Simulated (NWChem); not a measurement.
**ClK (SMILES [Cl][K]) at 6 levels**

Aim: a comparison of 6 runs (HF/def2-SVP, TPSS/STO-3G, SVWN5/6-31G*, MP2/def2-TZVPPD, CCSD/def2-TZVPPD, CCSD(T)/6-311G**) of ClK. 

The results are computed with NWChem 7.3.0.

### Step 1. The structure to begin with

ClK has 2 atoms, charge 0, and is taken as a singlet. SMILES: `[Cl][K]`. Geometry: relaxed at PBE0-D4/def2-TZVP.

Bond lengths: Cl1–K2 2.684 Å.

### Step 2. Energy and gradient at HF/def2-SVP (run 1)

run.py

```python
from ase import Atoms
from ase.calculators.nwchem import NWChem

molecule = Atoms(['Cl', 'K'], positions=[
    [1.142550, -0.405560, 0.575750],
    [-1.142550, 0.405560, -0.575750],
])

calc = NWChem(
    label='clk',
    theory='scf',
    memory='2200 mb',
    basis='def2-SVP',
    basispar='spherical bse',
    scf={'nopen': '0', 'rhf': None, 'thresh': '1e-08', 'maxiter': '80'},
)
molecule.calc = calc

forces = molecule.get_forces()
print("Total energy (eV):", round(molecule.get_potential_energy(), 6))
print("forces (eV/A):")
for s, f in zip(molecule.symbols, forces):
    print(f"{s:2s} {f[0]:10.5f} {f[1]:10.5f} {f[2]:10.5f}")
print("dipole (e A):", molecule.get_dipole_moment().round(4))
```

The run is started by

```
$ export ASE_NWCHEM_COMMAND="nwchem PREFIX.nwi > PREFIX.nwo"
$ python run.py
```

Output:

```text
Total energy (eV): -28803.515325
forces (eV/A):
Cl    0.12871   -0.04566    0.06484
K    -0.12871    0.04566   -0.06484
dipole (e A): [-1.8336  0.6509 -0.924 ]
```

The calculator wrote clk.nwi:

```
title "clk"

permanent_dir clk

scratch_dir clk

start clk

geometry units angstrom nocenter noautosym noautoz
  Cl 1.1425500000000000e+00 -4.0555999999999998e-01 5.7574999999999998e-01
  K  -1.1425500000000000e+00 4.0555999999999998e-01 -5.7574999999999998e-01
end

memory 2200 mb

basis spherical bse noprint
   * library def2-SVP
end

scf
  nopen 0
  rhf
  thresh 1e-08
  maxiter 80
end

task scf gradient
```

clk.nwo:

```text
Northwest Computational Chemistry Package (NWChem) 7.3.0
             --------------------------------------------------------

           Job information
           ---------------

    nwchem branch   = 7.3.0
    use scalapack   = T
    input           = clk.nwi
    prefix          = clk.
    data base       = clk/clk.db
    status          = startup
    nproc           =        1

           Memory information
           ------------------

    heap     =     72089594 doubles =      550.0 Mbytes
    stack    =     72089599 doubles =      550.0 Mbytes
    global   =    144179200 doubles =     1100.0 Mbytes (distinct from heap & stack)
    total    =    288358393 doubles =     2200.0 Mbytes
    verify   = yes
    hardfail = no

[... 90 lines left out ...]
 Total energy =   -1058.258836
[... 1 line left out ...]
 2-e energy   =     463.471745
[... 8 lines left out ...]
 Convergence threshold     :          1.000E-08
[... 12 lines left out ...]
       Final RHF  results
[... 3 lines left out ...]
      One-electron energy =  -1589.153710603783
[... 1 line left out ...]
 Nuclear repulsion energy =     63.675171165975
[... 36 lines left out ...]
                       ROHF Final Molecular Orbital Analysis
[... 192 lines left out ...]
                              NWChem Gradients Module
                              -----------------------

                                        clk

  wavefunction    =   RHF

                         RHF ENERGY GRADIENTS

    atom               coordinates                        gradient
                 x          y          z           x          y          z
   1 Cl      2.159106  -0.766397   1.088010   -0.002503   0.000888  -0.001261
   2 K      -2.159106   0.766397  -1.088010    0.002503  -0.000888   0.001261

                 ----------------------------------------
                 |  Time  |  1-e(secs)   |  2-e(secs)   |
                 ----------------------------------------
                 |  CPU   |       0.00   |       0.47   |
                 ----------------------------------------
                 |  WALL  |       0.00   |       0.47   |
                 ----------------------------------------

 Task  times  cpu:        1.9s     wall:        1.9s
 Total times  cpu:        1.9s     wall:        1.9s
```

It took 2.9 s on 1 thread of Intel Xeon 6975P-C (Granite Rapids), shared host; peak memory 0.099 GiB.

### Step 3. Energy and gradient at TPSS/STO-3G (run 2)

m1.nw

```
start m1
title "ClK TPSS"
memory total 2200 mb

geometry units angstrom noautosym nocenter noautoz
Cl       1.142550      -0.405560       0.575750
K       -1.142550       0.405560      -0.575750
end

basis spherical bse
* library STO-3G
end

dft
xc xtpss03 ctpss03
grid xfine
convergence energy 1e-08
maxiter 100
mulliken
end

task dft gradient
```

The run is started by

```
$ nwchem m1.nw > m1.out
```

Output (excerpt; [...] marks lines left out):

```text
[...]
  Singularity in Pulay matrix. Error and Fock matrices removed.
[... 10 lines left out ...]
  Singularity in Pulay matrix. Error and Fock matrices removed.
[... 13 lines left out ...]
[...]
  Singularity in Pulay matrix. Error and Fock matrices removed.
  Singularity in Pulay matrix. Error and Fock matrices removed.
[... 1 line left out ...]
  Singularity in Pulay matrix. Error and Fock matrices removed.
[... 1 line left out ...]
  Singularity in Pulay matrix. Error and Fock matrices removed.
[... 12 lines left out ...]
[...]
  wavefunction    = closed shell
                         DFT ENERGY GRADIENTS
    atom               coordinates                        gradient
                 x          y          z           x          y          z
   1 Cl      2.159106  -0.766397   1.088010    0.002034  -0.000722   0.001025
   2 K      -2.159106   0.766397  -1.088010   -0.002034   0.000722  -0.001025
[...]
```

It took 6.9 s on 1 thread of Intel Xeon 6975P-C (Granite Rapids), shared host; peak memory 0.11 GiB.

Runs 3 to 5 aren't shown in full; the table further down has their settings and results.

### Step 4. A single-point energy at CCSD(T)/6-311G(d,p) (run 6)

struct.xyz

```xyz
2
ClK
Cl     1.142550    -0.405560     0.575750
K     -1.142550     0.405560    -0.575750
```

struct.nw

```
start struct
title "ClK"
memory 2200 mb
charge 0

geometry units angstrom noautosym nocenter noautoz
load struct.xyz
end

basis "ao basis" spherical bse
Cl library 6-311G**
K library 6-311G**
end

scf
thresh 1e-08
maxiter 80
end

ccsd
freeze core 10
maxiter 60
end

task ccsd(t) energy
```

The run is started by

```
$ nwchem struct.nw > struct.out
```

Output:

```text
Northwest Computational Chemistry Package (NWChem) 7.3.0
             --------------------------------------------------------

           Job information
           ---------------

    nwchem branch   = 7.3.0
    use scalapack   = T
    input           = struct.nw
    prefix          = struct.
    data base       = ./struct.db
    status          = startup
    nproc           =        1

           Memory information
           ------------------

    heap     =     72089600 doubles =      550.0 Mbytes
    stack    =     72089597 doubles =      550.0 Mbytes
    global   =    144179200 doubles =     1100.0 Mbytes (distinct from heap & stack)
    total    =    288358397 doubles =     2200.0 Mbytes
    verify   = yes
    hardfail = no

[... 33 lines left out ...]
            Nuclear Dipole moment (a.u.)
[... 76 lines left out ...]
         Quadratically convergent ROHF
[... 17 lines left out ...]
         Total SCF energy =  -1058.742308041749
[... 6 lines left out ...]
             Final eigenvalues
[... 275 lines left out ...]
 Total MP2 energy:          -1059.045052344750047
[... 21 lines left out ...]
  Failed reading restart vector from ./struct.t2
[... 3 lines left out ...]
             energy      energy      error      ampl     ampl      Block
[... 11 lines left out ...]
 Reference energy:           -1058.742308041748856
[... 11 lines left out ...]
 Total SCS-CCSD energy:               -1059.150154984253959
[... 18 lines left out ...]
 pseudo-e(mp4)  -0.64454812365520E-02
 pseudo-e(mp5)   0.13854293886996E-03
        e(t)    -0.63069382976821E-02

 --------------
 CCSD(T) Energy
 --------------
 Reference energy:                   -1058.742308041748856

 CCSD corr. energy:                     -0.330056522235656
 T(CCSD) corr. energy:                  -0.006445481236552
 Total CCSD+T(CCSD) energy:          -1059.078810045220962

 CCSD corr. energy:                     -0.330056522235656
 (T) corr. energy:                      -0.006306938297682
 Total CCSD(T) energy:               -1059.078671502282305

 routine      calls  cpu(0)   cpu-min  cpu-ave  cpu-max   i/o
 aoccsd          1     0.00     0.00     0.00     0.00    0.00
 iterdrv         1     0.01     0.01     0.01     0.01    0.00
 pampt          12     0.03     0.03     0.03     0.03    0.00
[... 16 lines of this table left out ...]
 Total                14.86    14.86    14.86    14.86    0.00

 Task  times  cpu:       18.7s     wall:       18.7s
 Total times  cpu:       18.7s     wall:       18.7s
```

It took 20 s on 1 thread of Intel Xeon 6975P-C (Granite Rapids), shared host; peak memory 0.14 GiB.

### Step 5. Overview of the runs

| run | level | SCF iteration cap | module | integration grid | energy (Eh) | dipole moment (D) | HOMO energy (eV) | LUMO energy (eV) | wall time |
| --- | --- | --- | --- | --- | --- | --- | --- | --- | --- |
| 1 | HF/def2-SVP | 80 | scf | – | -1058.509673 | 10.35 | -8.60 | -0.15 | 2.9 s |
| 2 | TPSS/STO-3G | 100 | dft | xfine | -1049.065003 | 8.52 | -1.59 | 0.54 | 6.9 s |
| 3 | SVWN5/6-31G* (spherical functions) | 100 | dft | xfine | -1056.923883 | 9.80 | -4.87 | -1.77 | 6.9 s |
| 4 | MP2/def2-TZVPPD | 80 | mp2 | – | -1059.107882 | 10.57 | -9.13 | -0.35 | 25 s |
| 5 | CCSD/def2-TZVPPD | 80 | ccsd | – | -1059.134431 | – | – | – | 60 s |
| 6 | CCSD(T)/6-311G** | 80 | ccsd(t) | – | -1059.078672 | – | -9.17 | -0.36 | 20 s |

### Step 6. What came out

```
                                           quantity           value
                                run 6: total energy  -1059.07867 Eh
         run 6: HOMO energy (Hartree–Fock orbitals)        -9.17 eV
         run 6: LUMO energy (Hartree–Fock orbitals)        -0.36 eV
       run 6: HOMO–LUMO gap (Hartree–Fock orbitals)         8.81 eV
run 6: correlation energy (10 core orbitals frozen)      -336.4 mEh
                              run 6: (T) correction       -6.31 mEh
```

What this shows: Among the runs that give it from their own density at one geometry, the dipole moment runs from 8.52 D (TPSS/STO-3G) to 10.57 D (MP2/def2-TZVPPD). Basis or surroundings differ between these two runs. Among the runs that give it from their own density at one geometry, the HOMO–LUMO gap runs from 2.13 eV (TPSS/STO-3G) to 8.44 eV (HF/def2-SVP). Totals of different functionals can't be ranked against each other. All runs together took 2 min, the longest 60 s.
